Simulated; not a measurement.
# Fac-TiCl3(H2O)3 (Cl3H6O3Ti) (doublet): inputs that go wrong

Aim: try 1 input for fac-TiCl3(H2O)3 (Cl3H6O3Ti) (doublet) as typed, read how each ends, and find what has to change.

Computed with an electronic-structure code, Gaussian basis. Level: the settings change from run to run.

6 further runs of the same task are left out: 4 that didn't finish, 2 set aside as unsound or not needed.

## 1. The molecule

The geometry comes from an earlier relaxation with B3LYP-D4/def2-SVP; it is a stationary point, not always the lowest conformer.

13 atoms, charge 0, spin multiplicity 2.

Atoms are counted from 1 here; the program's logs count them from 0.

Bond lengths: Ti1–Cl2 2.280 Å, Ti1–O3 2.223 Å, Ti1–Cl6 2.364 Å, Ti1–O7 2.237 Å, Ti1–Cl10 2.363 Å, Ti1–O11 2.231 Å, O3–H4 0.975 Å, O3–H5 0.975 Å, O7–H8 0.979 Å, O7–H9 0.971 Å, O11–H12 0.971 Å, O11–H13 0.980 Å. Angles: Cl2–Ti1–O3 162.3°, Cl2–Ti1–Cl6 107.8°, Cl2–Ti1–O7 86.3°, Cl2–Ti1–Cl10 108.6°, Cl2–Ti1–O11 86.5°, O3–Ti1–Cl6 82.6°, O3–Ti1–O7 82.0°, O3–Ti1–Cl10 82.4°, O3–Ti1–O11 81.3°, Cl6–Ti1–O7 164.3°, Cl6–Ti1–Cl10 101.6°, Cl6–Ti1–O11 79.6°, O7–Ti1–Cl10 79.6°, O7–Ti1–O11 94.9°, Cl10–Ti1–O11 163.3°, Ti1–O3–H4 100.0°, Ti1–O3–H5 100.3°, H4–O3–H5 104.6° and more.

## 2. Attempt 1

in.yaml reads:

```yaml
crystal:
  periodic: [false, false, false]
  atoms:
    - {symbol: Ti, position_ang: [0.302168, 0.313107, 0.403461]}
    - {symbol: Cl, position_ang: [-0.118685, 0.059819, 2.630178]}
    - {symbol: O, position_ang: [0.225157, 0.081685, -1.805700]}
    - {symbol: H, position_ang: [1.162912, -0.115262, -1.988342]}
    - {symbol: H, position_ang: [0.112564, 1.012506, -2.074362]}
    - {symbol: Cl, position_ang: [2.611094, -0.059188, 0.057620]}
    - {symbol: O, position_ang: [-1.913860, 0.480175, 0.150469]}
    - {symbol: H, position_ang: [-1.942676, 1.449554, 0.015569]}
    - {symbol: H, position_ang: [-2.284675, 0.334397, 1.036482]}
    - {symbol: Cl, position_ang: [0.104891, 2.603435, -0.144053]}
    - {symbol: D, position_ang: [0.337744, -1.914724, 0.295084]}
    - {symbol: H, position_ang: [0.092186, -2.233741, 1.178489]}
    - {symbol: H, position_ang: [1.311181, -2.011753, 0.245114]}
basis:
  gaussian: {orbitals: def2-SVP}
magnetization: {spin_polarized: true, initial_magnetization: 1}
hamiltonian: {xc: {name: wPBEh}, pseudopotentials: {relativity: scalar}}
scf: {lower_state_search: full}
```

Started as:

```console
dft run in.yaml --threads 4 --pin off --events-out ev --progress --plain --max-ram 4787MiB
```

What it wrote:

```text
Error: YAML parse error: error: line 14 column 16: `D` is not an element symbol (H … Og, case-exact)
  --> <input>:14:16
   |
12 |     - {symbol: H, position_ang: [-2.284675, 0.334397, 1.036482]}
13 |     - {symbol: Cl, position_ang: [0.104891, 2.603435, -0.144053]}
14 |     - {symbol: D, position_ang: [0.337744, -1.914724, 0.295084]}
   |                ^ `D` is not an element symbol (H … Og, case-exact)
15 |     - {symbol: H, position_ang: [0.092186, -2.233741, 1.178489]}
16 |     - {symbol: H, position_ang: [1.311181, -2.011753, 0.245114]}
   |
```

Wall time 0.05 s (4 threads of Arm Neoverse N1, shared host).

What is wrong: Refused before any calculation. An element symbol is wrong. Cure: correct the symbol.

## 3. Summary

```
attempt           level    ended                       cause    time
      1  wPBEh/def2-SVP  refused  an element symbol is wrong  0.05 s
```

1 refused. A refusal costs next to no computing time.
